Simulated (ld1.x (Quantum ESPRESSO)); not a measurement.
# Thulium: generating and testing an ultrasoft potential

Aim: build the potential from the settings below, then test how well it stands in for the atom: other configurations, scattering, ghost states and the plane-wave cutoff that it needs.

The numbers are computed with ld1.x (Quantum ESPRESSO) 7.5 (PBEsol, scalar-relativistic, spin-unpolarised reference atom).

## (1) The design

Typed settings, in words:

```
element                 : thulium (Tm, Z = 69)
type                    : ultrasoft
frozen core             : [Kr] 4d10
valence charge          : 23
reference configuration : 4f12.5 5s2 5p6 5d0.5 6s2 6p0
partial waves           : 5s (bound): rcut 2.05, rcutus 2.30 bohr; 6s (bound): rcut 2.05, rcutus 2.30 bohr; 5p (bound): rcut 2.20, rcutus 2.90 bohr; 6p (bound, empty): rcut 2.20, rcutus 2.90 bohr; 5d (bound): rcut 3.00, rcutus 3.60 bohr; 5d channel at 0.3 Ry: rcut 3.00, rcutus 3.60 bohr; 4f (bound): rcut 1.00, rcutus 1.10 bohr; 4f channel at 2.3 Ry: rcut 1.00, rcutus 1.10 bohr
local potential         : all-electron potential smoothed inside 1.75 bohr (lloc = -1)
core correction         : a·sin(br)/r model core inside 0.70 bohr
augmentation charge     : PSQ, radius 1.05 bohr
```

An earlier all-electron run gives the scale for the radii.

All-electron outer shells of the reference configuration (PBEsol, scalar-relativistic, ld1.x):

```tsv
shell	level (eV)	outermost node (bohr)	outermost maximum (bohr)
4p	-329.67	0.26	0.49
4d	-175.09	0.24	0.50
5s	-55.62	0.59	1.08
5p	-28.75	0.63	1.24
4f	-6.31	–	0.49
6s	-4.26	1.48	3.21
5d	-1.43	0.71	1.97
6p	-1.25	1.81	4.50
```

## (2) Generation

The input, Tm.in:

```
 &input
   title='Tm', zed=69., rel=1, dft='PBESOL', iswitch=3,
   config='[Xe] 4f12.5 5d0.5 6s2 6p0',
   nld=4, rlderiv=3.90, eminld=-6.0, emaxld=5.0, deld=0.02
 /
 &inputp
   pseudotype=3, tm=.true., lloc=-1, rcloc=1.75,
   nlcc=.true., rcore=0.70,
   which_augfun='PSQ', rmatch_augfun=1.05,
   file_pseudopw='Tm.UPF', file_wfcaegen='ae.wfc', file_wfcncgen='nc.wfc', file_beta='beta', file_chi='chi', file_wfcusgen='us.wfc'
 /
8
5S  1  0   2.00   0.00  2.05  2.30  0.0
6S  2  0   2.00   0.00  2.05  2.30  0.0
5P  2  1   6.00   0.00  2.20  2.90  0.0
6P  3  1   0.00   0.00  2.20  2.90  0.0
5D  3  2   0.50   0.00  3.00  3.60  0.0
5D  3  2   0.00   0.30  3.00  3.60  0.0
4F  4  3  12.50   0.00  1.00  1.10  0.0
4F  4  3   0.00   2.30  1.00  1.10  0.0
 &test
   configts(1)='4f12.5 5s2 5p6 5d0.5 6s2 6p0'
 /
```

Started as:

```bash
$ ld1.x < Tm.in > Tm.out
```

What the program wrote to Tm.out (without the banner and most projector matrices):

```text
     Program LD1 v.7.5
     --------------------------- All-electron run ----------------------------

     Tm
     scalar relativistic calculation

     atomic number is 69.00
     dft =PBESOL   lsd =0 sic =0 latt =0  beta=0.20 tr2=1.0E-14
     Exchange-correlation= PBESOL
                           (   1   4  10   8   0   0   0)
     mesh =1269 r(mesh) = 101.07810 a.u. xmin = -7.00 dx = 0.01250
     1 Ry =  13.60569312 eV, c = 137.03599908

     n l     nl                  e(Ry)          e(Ha)          e(eV)
     1 0     1S 1( 2.00)     -4356.4074     -2178.2037    -59271.9421
     2 0     2S 1( 2.00)      -735.2313      -367.6156    -10003.3309
     2 1     2P 1( 6.00)      -649.2254      -324.6127     -8833.1615
     3 0     3S 1( 2.00)      -165.4476       -82.7238     -2251.0299
     3 1     3P 1( 6.00)      -139.4101       -69.7050     -1896.7706
     4 0     4S 1( 2.00)       -32.7904       -16.3952      -446.1359
     4 1     4P 1( 6.00)       -24.2306       -12.1153      -329.6737
     3 2     3D 1(10.00)      -107.2629       -53.6315     -1459.3867
     5 0     5S 1( 2.00)        -4.0881        -2.0440       -55.6212
     5 1     5P 1( 6.00)        -2.1131        -1.0566       -28.7502
     4 2     4D 1(10.00)       -12.8686        -6.4343      -175.0861
     4 3     4F 1(12.50)        -0.4639        -0.2320        -6.3121
     5 2     5D 1( 0.50)        -0.1050        -0.0525        -1.4285
     6 0     6S 1( 2.00)        -0.3131        -0.1565        -4.2596
     6 1     6P 1( 0.00)        -0.0916        -0.0458        -1.2456

     final scf error:  3.2E-15 reached in  33 iterations

     Etot =  -27126.253303 Ry,  -13563.126651 Ha, -369071.478012 eV

     Ekin =   29486.410184 Ry,   14743.205092 Ha,  401183.048268 eV
     Encl =  -66669.751276 Ry,  -33334.875638 Ha, -907088.176454 eV
     Eh   =   10618.411398 Ry,    5309.205699 Ha,  144470.846930 eV
     Exc  =    -561.323608 Ry,    -280.661804 Ha,   -7637.196755 eV

     normalization and overlap integrals

     s(1S/1S) =  1.000000  <r> =   0.0200  <r2> =    0.0005  r(max) =   0.0126
     s(2S/2S) =  1.000000  <r> =   0.0849  <r2> =    0.0085  r(max) =   0.0718
     s(2P/2P) =  1.000000  <r> =   0.0754  <r2> =    0.0069  r(max) =   0.0588
     s(3S/3S) =  1.000000  <r> =   0.2210  <r2> =    0.0558  r(max) =   0.2026
     s(3P/3P) =  1.000000  <r> =   0.2204  <r2> =    0.0563  r(max) =   0.2001
     s(4S/4S) =  1.000000  <r> =   0.4977  <r2> =    0.2798  r(max) =   0.4623
     s(4P/4P) =  1.000000  <r> =   0.5283  <r2> =    0.3176  r(max) =   0.4860
     s(3D/3D) =  1.000000  <r> =   0.1999  <r2> =    0.0469  r(max) =   0.1638
     s(5S/5S) =  1.000000  <r> =   1.2219  <r2> =    1.6827  r(max) =   1.0815
     s(5P/5P) =  1.000000  <r> =   1.4555  <r2> =    2.4176  r(max) =   1.2410
     s(4D/4D) =  1.000000  <r> =   0.5710  <r2> =    0.3787  r(max) =   0.4983
     s(4F/4F) =  1.000000  <r> =   0.7814  <r2> =    0.8310  r(max) =   0.4921
     s(5D/5D) =  1.000000  <r> =   3.1810  <r2> =   13.0757  r(max) =   1.9707
     s(6S/6S) =  1.000000  <r> =   3.8248  <r2> =   16.6808  r(max) =   3.2088
     s(6P/6P) =  1.000000  <r> =   5.5708  <r2> =   36.0975  r(max) =   4.4969

     ------------------------ End of All-electron run ------------------------

     --------------------- Generating US pseudopotential ---------------------

      Generating local potential from pseudized AE potential:
      Matching radius rcloc =   1.7500

      Local pseudo, rcloc= 1.761 Estimated cut-off energy=     8.07 Ry

      Computing core charge for nlcc:

       r > 0.71 : true rho core
       r < 0.71 : rho core = a sin(br)/r    a=  59.95  b=   3.70

      Integrated core pseudo-charge :  15.65
      Wfc-us  5S rcutus= 2.318  Estimated cut-off energy=    10.66 Ry
      Wfc-us  6S rcutus= 2.318  Estimated cut-off energy=    21.74 Ry
      Wfc-us  5P rcutus= 2.903  Estimated cut-off energy=    10.48 Ry
      Wfc-us  6P rcutus= 2.903  Estimated cut-off energy=    19.70 Ry
      Wfc-us  5D rcutus= 3.636  Estimated cut-off energy=     8.67 Ry
      Wfc-us  5D rcutus= 3.636  Estimated cut-off energy=    14.12 Ry
      Wfc-us  4F rcutus= 1.095  Estimated cut-off energy=   132.02 Ry
      Wfc-us  4F rcutus= 1.095  Estimated cut-off energy=   201.59 Ry

     Q pseudized with Bessel functions
     Expected ecutrho=     554.2777 due to l1=  3   l2=  3

     ------------------- End of pseudopotential generation -------------------

     [... the all-electron block is printed once more ...]


     Computing logarithmic derivative in   3.89488
     Computing logarithmic derivative in   3.89488
     Computing the partial wave expansion
     R is outside the sphere for l=    0 j= 0.00
     R is outside the sphere for l=    0 j= 0.00
     R is outside the sphere for l=    1 j= 0.00
     R is outside the sphere for l=    1 j= 0.00
     R is outside the sphere for l=    2 j= 0.00
     R is outside the sphere for l=    2 j= 0.00
     R is outside the sphere for l=    3 j= 0.00
     R is outside the sphere for l=    3 j= 0.00

     ---------------------- Testing the pseudopotential ----------------------

     Tm
     scalar relativistic calculation

     atomic number is 69.00   valence charge is 23.00
     dft =PBESOL   lsd =0 sic =0 latt =0  beta=0.20 tr2=1.0E-14
     mesh =1269 r(mesh) = 101.07810 xmin = -7.00 dx = 0.01250

     n l     nl             e AE (Ry)        e PS (Ry)    De AE-PS (Ry)
     4 3     4F   1(12.50)       -0.46393       -0.46388       -0.00006
     1 0     5S   1( 2.00)       -4.08809       -4.08801       -0.00007
     2 1     5P   1( 6.00)       -2.11310       -2.11306       -0.00004
     3 2     5D   1( 0.50)       -0.10499       -0.10498       -0.00001
     2 0     6S   1( 2.00)       -0.31308       -0.31307       -0.00000
     3 1     6P   1( 0.00)       -0.09155       -0.09155       -0.00000

     eps = 5.5E-15  iter =  6

     Etot =  -27126.253303 Ry,  -13563.126651 Ha, -369071.478012 eV
     Etotps =  -474.306203 Ry,    -237.153101 Ha,   -6453.264638 eV

     Ekin =     142.434293 Ry,      71.217147 Ha,    1937.917282 eV
     Encl =    -941.081351 Ry,    -470.540675 Ha,  -12804.064061 eV
     Ehrt =     407.781138 Ry,     203.890569 Ha,    5548.145031 eV
     Ecxc =    -100.710712 Ry,     -50.355356 Ha,   -1370.239046 eV
     (Ecc =     -46.280393 Ry,     -23.140197 Ha,    -629.676825 eV)
     Epseu=      17.270429 Ry,       8.635214 Ha,     234.976156 eV

     ---------------------- End of pseudopotential test ----------------------
```

Run time: 1.6 s. Hardware: 1 thread of Neoverse-V1, shared host. (Generation and the later configuration tests together.)

Partial waves on a coarse radial grid (AE all-electron, PS pseudo):

| r (bohr) | 6s AE | 6s PS | 6p AE | 6p PS |
| --- | --- | --- | --- | --- |
| 0.180 | 0.1026 | 0.2965 | 0.0648 | 0.0404 |
| 0.360 | -0.1496 | 0.5401 | -0.0927 | 0.1513 |
| 0.540 | -0.0446 | 0.6904 | -0.0569 | 0.3048 |
| 0.720 | 0.1600 | 0.7286 | 0.0657 | 0.4626 |
| 0.900 | 0.2549 | 0.6603 | 0.1528 | 0.5861 |
| 1.080 | 0.2353 | 0.5113 | 0.1829 | 0.6463 |
| 1.260 | 0.1458 | 0.3184 | 0.1683 | 0.6300 |
| 1.440 | 0.0258 | 0.1189 | 0.1254 | 0.5425 |
| 1.620 | -0.0987 | -0.0594 | 0.0675 | 0.4035 |
| 1.800 | -0.2137 | -0.2029 | 0.0035 | 0.2410 |
| 1.980 | -0.3126 | -0.3117 | -0.0609 | 0.0827 |
| 2.160 | -0.3934 | -0.3936 | -0.1224 | -0.0515 |
| 2.340 | -0.4567 | -0.4567 | -0.1794 | -0.1533 |
| 2.520 | -0.5040 | -0.5040 | -0.2309 | -0.2251 |
| 2.700 | -0.5375 | -0.5375 | -0.2768 | -0.2765 |
| 2.880 | -0.5592 | -0.5592 | -0.3171 | -0.3171 |
| 3.060 | -0.5708 | -0.5708 | -0.3520 | -0.3520 |
| 3.240 | -0.5739 | -0.5739 | -0.3815 | -0.3815 |
| 3.420 | -0.5701 | -0.5701 | -0.4060 | -0.4060 |
| 3.600 | -0.5604 | -0.5604 | -0.4258 | -0.4258 |
| 3.780 | -0.5462 | -0.5462 | -0.4411 | -0.4411 |
| 3.960 | -0.5284 | -0.5284 | -0.4524 | -0.4524 |
| 4.140 | -0.5078 | -0.5078 | -0.4599 | -0.4599 |
| 4.320 | -0.4852 | -0.4852 | -0.4641 | -0.4641 |
| 4.500 | -0.4612 | -0.4612 | -0.4653 | -0.4653 |
| 4.680 | -0.4364 | -0.4364 | -0.4637 | -0.4637 |

## (3) Transferability test

The input, Tm.test.in:

```
 &input
   title='Tm', zed=69., rel=1, dft='PBESOL', iswitch=2,
   config='[Xe] 4f12.5 5d0.5 6s2 6p0'
 /
 &test
   file_pseudo='Tm.UPF', nconf=8,
   configts(1)='4f12.5 5s2 5p6 5d0.5 6s2 6p0',
   configts(2)='4f13 5s2 5p6 5d0 6s2 6p0',
   configts(3)='4f13 5s2 5p6 5d0 6s1 6p0',
   configts(4)='4f13 5s2 5p6 5d0 6s0 6p0',
   configts(5)='4f13 5s1 5p6 5d0 6s2 6p0',
   configts(6)='4f13 5s2 5p6 5d0 6s0 6p1',
   configts(7)='4f13 5s2 5p6 5d1 6s0 6p0',
   configts(8)='4f13 5s2 5p6 5d0 6s1.5 6p0'
 /
```

Started as:

```bash
$ ld1.x < Tm.test.in > Tm.test.out
```

Tm.test.out, the pseudopotential blocks:

```text
     ---------------------- Testing the pseudopotential ----------------------

     Tm
     scalar relativistic calculation

     atomic number is 69.00   valence charge is 23.00
     dft =PBESOL   lsd =0 sic =0 latt =0  beta=0.20 tr2=1.0E-14
     mesh =1269 r(mesh) = 101.07810 xmin = -7.00 dx = 0.01250

     n l     nl             e AE (Ry)        e PS (Ry)    De AE-PS (Ry)
     4 3     4F   1(12.50)       -0.46393       -0.46388       -0.00006
     1 0     5S   1( 2.00)       -4.08809       -4.08801       -0.00007
     2 1     5P   1( 6.00)       -2.11310       -2.11306       -0.00004
     3 2     5D   1( 0.50)       -0.10499       -0.10498       -0.00001
     2 0     6S   1( 2.00)       -0.31308       -0.31307       -0.00000
     3 1     6P   1( 0.00)       -0.09155       -0.09155       -0.00000

     eps = 5.4E-15  iter =  6

     Etot =  -27126.253303 Ry,  -13563.126651 Ha, -369071.478012 eV
     Etotps =  -474.306203 Ry,    -237.153101 Ha,   -6453.264642 eV

     Ekin =     142.434293 Ry,      71.217146 Ha,    1937.917278 eV
     Encl =    -941.081351 Ry,    -470.540675 Ha,  -12804.064063 eV
     Ehrt =     407.781139 Ry,     203.890569 Ha,    5548.145032 eV
     Ecxc =    -100.710712 Ry,     -50.355356 Ha,   -1370.239046 eV
     (Ecc =     -46.280393 Ry,     -23.140197 Ha,    -629.676825 eV)
     Epseu=      17.270429 Ry,       8.635214 Ha,     234.976156 eV

     ---------------------- End of pseudopotential test ----------------------
```

7 tests gave no usable energy difference (4f13 5s2 5p6 5d0 6s2 6p0; 4f13 5s2 5p6 5d0 6s1 6p0; 4f13 5s2 5p6 5d0 6s0 6p0; 4f13 5s1 5p6 5d0 6s2 6p0; others); the test run stopped with "negative rho".

## (4) Logarithmic derivatives

Taken from the files of the generation run. The phase is arctan(r·u′/u) with u = r·R, unwrapped, with energies in Ry. A pole is an energy at which the radial function vanishes at the test radius. The pseudo phase is shifted by a multiple of π to meet the all-electron one at the reference energy. Levels narrower than the energy grid can be missing from the poles. Left out: p, where the overlap operator is not positive , so their phases aren't trusted. The last column is the largest difference on the grid between −1 and +1 Ry.

| channel | radius (bohr) | reference (Ry) | poles AE | poles PS | window around the reference with phases within 0.05 rad (Ry) | largest difference near zero (rad) |
| --- | --- | --- | --- | --- | --- | --- |
| s | 3.90 | -0.31 | -4.09, 0.41, 4.25 | -4.09, 0.41, 4.28 | the whole range | 0.000 |
| d | 3.90 | -0.10 | 0.14, 2.73 | -0.41, 0.14, 3.96 | -0.3 to 0.9 | 3.127 |
| f | 3.90 | -0.46 | -0.47, 1.99 | -0.47, 1.99 | the whole range | 0.000 |

Phases (rad) along the scan:

```csv
E (Ry),d AE,d PS,f AE,f PS
-6.00,1.466,4.607,1.469,1.469
-5.48,1.460,4.602,1.465,1.465
-4.96,1.455,4.596,1.460,1.460
-4.44,1.448,4.589,1.454,1.454
-3.92,1.440,4.581,1.447,1.447
-3.40,1.430,4.570,1.439,1.439
-2.88,1.418,4.557,1.429,1.429
-2.36,1.401,4.540,1.417,1.417
-1.84,1.377,4.515,1.400,1.400
-1.32,1.339,4.474,1.377,1.377
-0.80,1.258,4.386,1.341,1.341
-0.28,0.760,0.790,-1.851,-1.851
0.24,-1.654,-1.654,-1.996,-1.996
0.76,-1.991,-1.972,-2.685,-2.684
1.28,-3.597,-3.087,-4.359,-4.359
1.80,-4.486,-4.313,-4.660,-4.659
2.32,-4.647,-4.540,-4.791,-4.791
2.84,-4.726,-4.627,-4.966,-4.966
3.36,-4.793,-4.675,-6.213,-6.210
3.88,-4.888,-4.708,-7.604,-7.604
4.40,-5.174,-4.734,-7.764,-7.764
4.92,-7.146,-4.758,-7.832,-7.832
```

## (5) Cutoff and ghost test in a Bessel basis

This step uses the generator's waves and projectors in a separate script. Basis: spherical Bessel functions vanishing at 20 bohr, q² up to the cutoff; potential fixed at the reference.

No cutoffs are read. The overlap operator is not positive in p (lowest eigenvalue -0.728), so the test is not defined there. Ghost test: ghost state, bound below the all-electron valence or empty levels of the same l: d at -5.6 eV (p not tested).

## (6) Outcome

```
                                                quantity                        value
                                                 cutoffs               not determined
                                            bound ghosts                d at -5.61 eV
                                     configuration tests  no usable energy difference
largest phase difference near zero energy, channels read                    3.127 rad
         lowest eigenvalue of the overlap (Bessel basis)                   -0.728 (p)
               density cutoff estimated by the generator                       554 Ry
```

What this shows: A bound ghost (d) makes it unfit for use: electrons can fall into a state that the atom doesn't have. The overlap operator is not positive definite in p, so a plane-wave run would break down once the basis is large enough. The test run broke off, so later configurations gave nothing; no test gave an energy difference. No cutoffs are read. Of the channels read, d scatters worst near zero energy, by up to 3.13 rad. A step near π is an extra or missing state, not a misfit of shape. The pseudo curves have a pole with no partner nearby in the atom's: d at -0.41 Ry. All of this concerns the isolated atom, not yet a solid.
